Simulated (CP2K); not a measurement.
# CHFGaN (SMILES N#[C][GaH][F]) at B3LYP/6-31G(d) (spherical functions), part 2 of 2

CP2K 2026.2. The steps go on from the part before.

## 3. The distorted shape

The input, job.inp:

```
&GLOBAL
  PROJECT_NAME job
  RUN_TYPE ENERGY
  PRINT_LEVEL MEDIUM
&END GLOBAL

&FORCE_EVAL
  METHOD Quickstep
  &DFT
    BASIS_SET_FILE_NAME ./6_31gs.basis
    POTENTIAL_FILE_NAME POTENTIAL
    ! Quickstep
    &QS
      METHOD GAPW
      EPS_DEFAULT 1.0E-10
    &END QS
    &MGRID
      CUTOFF 280
      REL_CUTOFF 50
      NGRIDS 4
    &END MGRID
    ! cluster boundary conditions
    &POISSON
      PERIODIC NONE
      POISSON_SOLVER MULTIPOLE
    &END POISSON
    ! self-consistent field
    &SCF
      SCF_GUESS ATOMIC
      EPS_SCF 1.0E-07
      MAX_SCF 150
      ADDED_MOS 5
      &DIAGONALIZATION
        ALGORITHM STANDARD
      &END DIAGONALIZATION
      &MIXING
        METHOD DIRECT_P_MIXING
        ALPHA 0.4
      &END MIXING
    &END SCF
    ! functional
    &XC
      &XC_FUNCTIONAL
        &HYB_GGA_XC_B3LYP
        &END HYB_GGA_XC_B3LYP
      &END XC_FUNCTIONAL
      ! exact exchange
      &HF
        FRACTION 0.2
        &SCREENING
          EPS_SCHWARZ 1.0E-10
        &END SCREENING
        &MEMORY
          MAX_MEMORY 1050
        &END MEMORY
      &END HF
    &END XC
    ! extra output
    &PRINT
      &MOMENTS
        PERIODIC F
        REFERENCE COM
        MAX_MOMENT 1
      &END MOMENTS
      &MO ON
        ENERGIES T
        OCCUPATION_NUMBERS T
        NDIGITS 6
        &EACH
          QS_SCF 0
        &END EACH
        ADD_LAST NUMERIC
      &END MO
      &LOWDIN ON
      &END LOWDIN
      &HIRSHFELD OFF
      &END HIRSHFELD
    &END PRINT
  &END DFT
  ! structure
  &SUBSYS
    ! vacuum box
    &CELL
      ABC 9.9 10.9 9.4
      PERIODIC NONE
    &END CELL
    &COORD
      N      1.148155    -1.876790     1.293019
      C      0.575155    -1.084290     0.683319
      Ga    -0.325545     0.299410    -0.318481
      F     -1.790545    -0.273090    -1.065581
      H      0.179200     1.982700    -0.525600
    &END COORD
    &TOPOLOGY
      &CENTER_COORDINATES
      &END CENTER_COORDINATES
    &END TOPOLOGY
    &KIND N
      BASIS_SET 6-31Gs
      POTENTIAL ALL
      LEBEDEV_GRID 194
      RADIAL_GRID 100
    &END KIND
    &KIND C
      BASIS_SET 6-31Gs
      POTENTIAL ALL
      LEBEDEV_GRID 194
      RADIAL_GRID 100
    &END KIND
    &KIND Ga
      BASIS_SET 6-31Gs
      POTENTIAL ALL
      LEBEDEV_GRID 194
      RADIAL_GRID 100
    &END KIND
    &KIND F
      BASIS_SET 6-31Gs
      POTENTIAL ALL
      LEBEDEV_GRID 194
      RADIAL_GRID 100
    &END KIND
    &KIND H
      BASIS_SET 6-31Gs
      POTENTIAL ALL
      LEBEDEV_GRID 194
      RADIAL_GRID 100
    &END KIND
  &END SUBSYS
&END FORCE_EVAL
```

Launch:

```bash
OMP_NUM_THREADS=1 cp2k.psmp job.inp > job.out
```

Output:

```text
CP2K| version string:                                       CP2K version 2026.2
 CP2K| Input file name                                                   job.inp

 GLOBAL| Basis set file name                                      ./6_31gs.basis
 GLOBAL| Potential file name                                           POTENTIAL
 GLOBAL| Coordinate file name                                      __STD_INPUT__
 GLOBAL| Method name                                                        CP2K
 GLOBAL| Project name                                                        job
 GLOBAL| Run type                                                         ENERGY
 GLOBAL| FFT library                                                       FFTW3
 GLOBAL| Diagonalization library                                       ScaLAPACK
 GLOBAL| Global print level                                               MEDIUM
 GLOBAL| Total number of message passing processes                             1
 GLOBAL| Number of threads for this process                                    1
 GLOBAL| CPU model name                     Intel(R) Xeon(R) Processor @ 2.70GHz

 CELL| Volume [angstrom^3]:                                          1014.354000
 CELL| Vector a [angstrom]:       9.900     0.000     0.000   |a| =     9.900000
 CELL| Vector b [angstrom]:       0.000    10.900     0.000   |b| =    10.900000
 CELL| Vector c [angstrom]:       0.000     0.000     9.400   |c| =     9.400000
 CELL| Angle (b,c), alpha [degree]:                                    90.000000
 CELL| Angle (a,c), beta  [degree]:                                    90.000000
 CELL| Angle (a,b), gamma [degree]:                                    90.000000
 CELL| Numerically orthorhombic:                                             YES
 CELL| Periodicity                                                          NONE

 GENERATE|  Preliminary Number of Bonds generated:                             0
 GENERATE|  Achieved consistency in connectivity generation.

 PW_GRID| Information for grid number                                          1
 PW_GRID| Cutoff [a.u.]                                                     26.8
 PW_GRID| spherical cutoff:                                                   NO
 PW_GRID|   Bounds   1              0      49                Points:          50
 PW_GRID|   Bounds   2              0      49                Points:          50
 PW_GRID|   Bounds   3              0      49                Points:          50
 PW_GRID| Volume element (a.u.^3)  0.5476E-01     Volume (a.u.^3)      6845.2002
 PW_GRID| Grid span                                                    HALFSPACE

 DFT| Spin restricted Kohn-Sham (RKS) calculation                            RKS
 DFT| Multiplicity                                                             1
 DFT| Number of spin states                                                    1
 DFT| Charge                                                                   0
 DFT| Self-interaction correction (SIC)                                       NO
 DFT| Cutoffs: density                                              1.000000E-10
 DFT|          gradient                                             1.000000E-10
 DFT|          tau                                                  1.000000E-10
 DFT|          cutoff_smoothing_range                               0.000000E+00
 DFT| XC density smoothing                                                  NONE
 DFT| XC derivatives                                                          PW

 FUNCTIONAL| HYB_GGA_XC_B3LYP:
 FUNCTIONAL| {scale=1.000, spin-unpolarized}

[... 281 lines left out ...]
  Step     Update method      Time    Convergence         Total energy    Change
[... 1 line left out ...]
  Decoupling Energy:                                               0.0000196625
[... 2 lines left out ...]
  Decoupling Energy:                                               0.0001959129
[... 1 line left out ...]
  Decoupling Energy:                                               0.0001825993
[... 1 line left out ...]
  Decoupling Energy:                                               0.0002585704
[... 1 line left out ...]
  Decoupling Energy:                                               0.0002514525
[... 1 line left out ...]
  Decoupling Energy:                                               0.0002733954
[... 1 line left out ...]
  Decoupling Energy:                                               0.0002800725
[... 1 line left out ...]
  Decoupling Energy:                                               0.0002764642
[... 1 line left out ...]
  Decoupling Energy:                                               0.0002788884
[... 1 line left out ...]
  Decoupling Energy:                                               0.0002781568
[... 1 line left out ...]
  Decoupling Energy:                                               0.0002778436
[... 1 line left out ...]
  Decoupling Energy:                                               0.0002778470
[... 1 line left out ...]
  Decoupling Energy:                                               0.0002778499
[... 1 line left out ...]
  Decoupling Energy:                                               0.0002778562
[... 1 line left out ...]
  Decoupling Energy:                                               0.0002778529
[... 1 line left out ...]
  Decoupling Energy:                                               0.0002778531
[... 2 lines left out ...]
  *** SCF run converged in    16 steps ***

  Electronic density on regular grids:        -31.3643671483       22.6356328517
  Core density on regular grids:               54.0000000000        0.0000000000
  Hard and soft densities (Lebedev):          -64.5579779642      -41.9223244631
  Total Rho_soft + Rho1_hard - Rho1_soft      -54.0000206493
  Total charge density (r-space):              -0.0000206493
  Total Rho_soft + Rho0_soft (g-space):        -0.0000215868

  Overlap energy of the core charge distribution:               0.00002978598678
  Self energy of the core charge distribution:               -736.13740107671345
  Core Hamiltonian energy:                                  -1506.05241059099944
  Hartree energy:                                             160.90714192846457
  Exchange-correlation energy:                                -16.71830965189480
  Hartree-Fock Exchange energy:                               -19.11072471471284

  GAPW| Exc from hard and soft atomic rho1:                   -62.36033496020425
  GAPW| local Eh = 1 center integrals:                         61.54585988912007

  Total energy:                                             -2117.92614939095347

 MO| EIGENVALUES AND OCCUPATION NUMBERS
 MO|
 MO|  Index      Eigenvalue [a.u.]        Eigenvalue [eV]             Occupation
 MO|      1            -372.624927          -10139.639926               2.000000
 MO|      2             -46.016041           -1252.160153               2.000000
 MO|      3             -40.773860           -1109.513157               2.000000
[... 28 lines of this table left out ...]
 MO|     32               0.048342               1.315451               0.000000
 MO| Sum:                                                              54.000000
 MO| E(Fermi):           -0.348068 a.u.         -9.471403 eV
 MO| Band gap:            0.249239 a.u.          6.782144 eV

 !-----------------------------------------------------------------------------!
                     Mulliken Population Analysis

 #  Atom  Element  Kind  Atomic population                           Net charge
       1     N        1          7.213481                             -0.213481
       2     C        2          5.734490                              0.265510
       3     Ga       3         30.666616                              0.333384
       4     F        4          9.413756                             -0.413756
       5     H        5          0.971656                              0.028344
 # Total charge                             54.000000                  0.000000

 !-----------------------------------------------------------------------------!

 LOWDIN POPULATION ANALYSIS

 #  Atom  Element  Kind  Atomic population                           Net charge
       1     N        1          7.027101                             -0.027101
       2     C        2          6.101824                             -0.101824
       3     Ga       3         30.692096                              0.307904
       4     F        4          9.221807                             -0.221807
       5     H        5          0.957171                              0.042829
 # Total charge                             54.000000                  0.000000

 ELECTRIC/MAGNETIC MOMENTS
  Reference Point [Bohr]              9.41344677      9.84588238      8.39479308
  Charges
    Electronic=    -54.00000000    Core=    54.00000000    Total=     0.00000000
  Dipoles are based on the traditional operator.
  Dipole moment [Debye]
    X=  0.6862244E-01 Y=  0.2741328E+01 Z= -0.8234660E+00  Total=      2.8631596

 ENERGY| Total FORCE_EVAL ( QS ) energy [hartree]          -2117.926149390953469

 MEMORY| Estimated peak process memory [MiB]                                 674

 -------------------------------------------------------------------------------
 ----                             MULTIGRID INFO                            ----
 -------------------------------------------------------------------------------
 count for grid        1:          31272          cutoff [a.u.]          140.00
 count for grid        2:           2437          cutoff [a.u.]           46.67
 count for grid        3:            777          cutoff [a.u.]           15.56
 count for grid        4:             79          cutoff [a.u.]            5.19
 total gridlevel count  :          34565

 -------------------------------------------------------------------------------
 -                                                                             -
 -                                T I M I N G                                  -
 -                                                                             -
 -------------------------------------------------------------------------------
 SUBROUTINE                       CALLS  ASD         SELF TIME        TOTAL TIME
                                MAXIMUM       AVERAGE  MAXIMUM  AVERAGE  MAXIMUM
 CP2K                                 1  1.0    0.014    0.014   55.704   55.704
 qs_energies                          1  2.0    0.000    0.000   55.184   55.184
 scf_env_do_scf                       1  3.0    0.000    0.000   54.890   54.890
 scf_env_do_scf_inner_loop           16  4.0    0.002    0.002   54.890   54.890
 qs_ks_update_qs_env                 16  5.0    0.000    0.000   51.872   51.872
 rebuild_ks_matrix                   16  6.0    0.000    0.000   51.870   51.870
 qs_ks_build_kohn_sham_matrix        16  7.0    0.007    0.007   51.870   51.870
 qs_vxc_create                       16  8.0    0.001    0.001   24.137   24.137
 xc_vxc_pw_create                    16  9.0    0.224    0.224   24.136   24.136
 xc_rho_set_and_dset_create          16 10.0    0.234    0.234   18.132   18.132
 xc_functional_eval                 176 10.1    0.004    0.004   16.182   16.182
 libxc_lda_eval                     176 11.1   16.172   16.172   16.178   16.178
 fft_wrap_pw1pw2                    293 10.3    0.010    0.010   13.332   13.332
 fft_wrap_pw1pw2_140                194 11.7    0.346    0.346   12.995   12.995
 calculate_vxc_atom                  16  8.0    0.547    0.547   10.926   10.926
 -------------------------------------------------------------------------------

 -------------------------------------------------------------------------------
```

Run time: 57 s. Hardware: 1 thread of Intel Xeon at 2.70GHz, shared host; peak memory 0.66 GiB.

## 4. Results

What follows sums up all 2 parts.

Level: B3LYP/6-31G* (spherical functions).

```
                                                          quantity           value
                                         first shape: total energy  -2117.93608 Eh
                                        first shape: dipole moment          3.13 D
                                          first shape: HOMO energy        -9.63 eV
                                          first shape: LUMO energy        -2.67 eV
                                        first shape: HOMO–LUMO gap         6.96 eV
                                     distorted shape: total energy  -2117.92615 Eh
                                    distorted shape: dipole moment          2.86 D
                                      distorted shape: HOMO energy        -9.47 eV
                                      distorted shape: LUMO energy        -2.69 eV
                                    distorted shape: HOMO–LUMO gap         6.78 eV
energy change with the Ga3–H5 bond stretched from 1.539 to 1.770 Å        0.270 eV
```

With the Ga3–H5 bond stretched from 1.539 to 1.770 Å the energy rises by 0.27 eV (6.2 kcal/mol). The first shape isn't relaxed at this level, so the change isn't measured from a minimum.
